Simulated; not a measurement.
# Pb (dhcp type): a relaxation

Aim: a sound relaxation of Pb (dhcp type). The structure is shown as the input types it.

Program: an electronic-structure code. Level of theory: DFT, PBE, PAW with the program's default frozen-core files, scalar-relativistic. These are calculated values, not measurements.

## (1) The starting structure

The structure is hexagonal, space group P6_3/mmc (No. 194). Conventional cell: a = 3.385 Å, b = 3.385 Å, c = 10.939 Å, α = 90.00°, β = 90.00°, γ = 120.00°. Pb (site symmetry -3m) is surrounded by 12 Pb at 3.36 to 3.38 Å. Pb (site symmetry -6m2) is surrounded by 12 Pb at 3.36 to 3.38 Å.

As a file:

```
CELL_PARAMETERS angstrom
3.38495 0.00000 0.00000
-1.69248 2.93145 0.00000
0.00000 0.00000 10.93873
ATOMIC_POSITIONS crystal
Pb 0.00000 0.00000 0.00000
Pb 0.00000 0.00000 0.50000
Pb 0.33333 0.66667 0.25000
Pb 0.66667 0.33333 0.75000
```

## (2) Input and run

Contents of input.yaml:

```yaml
crystal:
  lattice:
    - [3.3849508764, 0.0, 0.0]
    - [-1.6924754382, 2.9314534495, 0.0]
    - [0.0, 0.0, 10.9387258242]
  atoms:
    - { symbol: Pb, position: [0.0, 0.0, 0.0] }
    - { symbol: Pb, position: [0.0, 0.0, 0.5] }
    - { symbol: Pb, position: [0.3333333333, 0.6666666667, 0.25] }
    - { symbol: Pb, position: [0.6666666667, 0.3333333333, 0.75] }
kpoints:
  mp_grid: { grid: [10, 10, 3] }
scf:
  occupations: { method: fermi_dirac, width: 0.1 }
  max_iter: 50
hamiltonian:
  xc: pbe
  pseudopotentials: { kind: paw }
output:
  forces: true
  stress: true
relax:
  f_tol: 0.005
  max_steps: 30
  cell: { stress_tol: 0.08, fix: [volume] }
basis:
  ecutrho_ratio: 2
```

Started as:

```
$ dft run input.yaml --threads 1 --pin off --max-ram 3072MiB --backend cpu --events-out ev --progress --plain --runs-dir out
```

**Question.** How will this run end, and is anything wrong with its input?

This run ends as converged, with warnings (cutoff below recommended). Its log warns: «basis.ecutrho_ratio = 2 (ecutrho = 840 eV) is below the records' recommended 1680 eV»

The suspect setting: basis.ecutrho_ratio is 2. What could go wrong: density grid too coarse. The run converged, but that does not make its result sound.

To check: delete basis.ecutrho_ratio (the default then holds).

The run behind this (4 atoms in its input) took 22 s on one thread of Arm Neoverse V1, with a peak memory of 0.38 GiB. The host was shared, so the time is rough. The program was a development build.
